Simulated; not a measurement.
# ScB2P3: what a guessed cell relaxes into

The task: take a trial cell of ScB2P3 to zero force and stress.

Method: DFT PBE, scalar-relativistic, plane waves, PAW.

1 further run of the same task is left out (for a known fault of the program).

### 1 The structure to begin with

The structure is hexagonal, space group P6/mmm (No. 191). Conventional cell: a = 5.429 Å, b = 5.429 Å, c = 3.613 Å, α = 90.00°, β = 90.00°, γ = 120.00°. Sc (site symmetry 6/mmm) has 6 B at 3.13 Å and 12 P at 3.26 Å as nearest neighbours. B (site symmetry -6m2) is surrounded by 6 P at 2.39 Å and 3 B at 3.13 Å and 3 Sc at 3.13 Å. P (site symmetry mmm) has 4 B at 2.39 Å and 4 P at 2.71 Å and 4 Sc at 3.26 Å as nearest neighbours.

As a file:

```
Sc B P
1.0
     5.42908    0.00000    0.00000
    -2.71454    4.70172    0.00000
     0.00000    0.00000    3.61298
Sc B P
1 2 3
Direct
  0.00000 0.00000 0.00000
  0.66667 0.33333 0.00000
  0.33333 0.66667 0.00000
  0.00000 0.50000 0.50000
  0.50000 0.00000 0.50000
  0.50000 0.50000 0.50000
```

The cell is invented: species swapped into a database cell of DySi2Rh3 (P6/mmm, No. 191), with Sc on the Dy sites, B on the Si sites and P on the Rh sites. Its size is a rough estimate.

### 2 Probe: one point on a coarse mesh

Input file input.yaml:

```yaml
crystal:
  lattice:
    - [5.42908054, 0.0, 0.0]
    - [-2.71454027, 4.70172166, 0.0]
    - [0.0, 0.0, 3.61297711]
  atoms:
    - { symbol: Sc, position: [0.0, 0.0, 0.0] }
    - { symbol: B, position: [0.66666667, 0.33333333, 0.0] }
    - { symbol: B, position: [0.33333333, 0.66666667, 0.0] }
    - { symbol: P, position: [0.0, 0.5, 0.5] }
    - { symbol: P, position: [0.5, 0.0, 0.5] }
    - { symbol: P, position: [0.5, 0.5, 0.5] }
basis:
  ecutwfc: 420
kpoints:
  mp_grid: { grid: [6, 6, 6] }
hamiltonian:
  xc: pbe
scf:
  occupations: { method: gaussian, width: 0.1 }
  lower_state_search: "off"
output:
  forces: true
  stress: true
  eigenvalues: true
```

Run with:

```
$ dft run input.yaml --threads 1 --pin off --max-ram 2560MiB --backend cpu --events-out ev --progress --plain --runs-dir out
```

The program printed, cut to the lines that bear on the results:

```text
Warning: RAYON_NUM_THREADS=1 ignored (pool sized by the plan → 1); use --threads N
[...]
Pseudopotentials: kind: paw
Pseudopotential: Sc, paw, valence charge 11, recommended cutoff 420 eV (normal), Sc.paw
Pseudopotential: B, paw, valence charge 3, recommended cutoff 420 eV (normal), B.paw
Pseudopotential: P, paw, valence charge 5, recommended cutoff 420 eV (normal), P.paw
Functional definition: PBE
[...]
Crystal: 6 atoms, lattice volume = 92.225 Å³
Basis set: ecut = 420 eV, 1759 PW (Γ), exchange–correlation on 80×80×50 points (8 copies of the dense FFT grid, shifted against one another)
Bands: 22, of which v1, the nominal top of the filled ones, is band 16 counted from 1 (15 counted from 0)
Symmetry: 24 space group operations
[...]
Free energy (F): -4710.226972 eV
[...]
E sigma→0 (E₀):  -4710.211986 eV
Entropy (-TS):   -0.029970 eV (-4.995 meV/atom)
Fermi energy:    9.263423 eV
[...]
--- Forces (eV/Å), atoms counted from 1 ---
  atom   1  Sc     0.00000000    -0.00000000     0.00000000
  atom   2  B     -0.00000000    -0.00000000     0.00000000
  atom   3  B     -0.00000000     0.00000000     0.00000000
  atom   4  P      0.00000000    -0.00000000     0.00000000
  atom   5  P      0.00000000     0.00000000     0.00000000
  atom   6  P      0.00000000     0.00000000     0.00000000
[...]
--- Stress (GPa, compression-positive) ---
       -9.337394       0.000000       0.000000
        0.000000      -9.337394       0.000000
        0.000000       0.000000     -27.905424
  P = ⅓ Tr σ = -15.5267 GPa (-155.267 kbar)
--- Band table (eV; the first three rows and the last of 28) ---
[... band rows left out ...]
[...]
```

It took 8.2 s on 1 thread of Intel Xeon at 2.50GHz (Skylake/Cascade Lake), shared host; peak memory 0.39 GiB.

The probe gives pressure -15.5 GPa, largest force 0.00 eV/Å, gap on this mesh none (metal). A guess like this is first relaxed loosely on the coarse mesh.

(Part 1 of 4 ends here.)
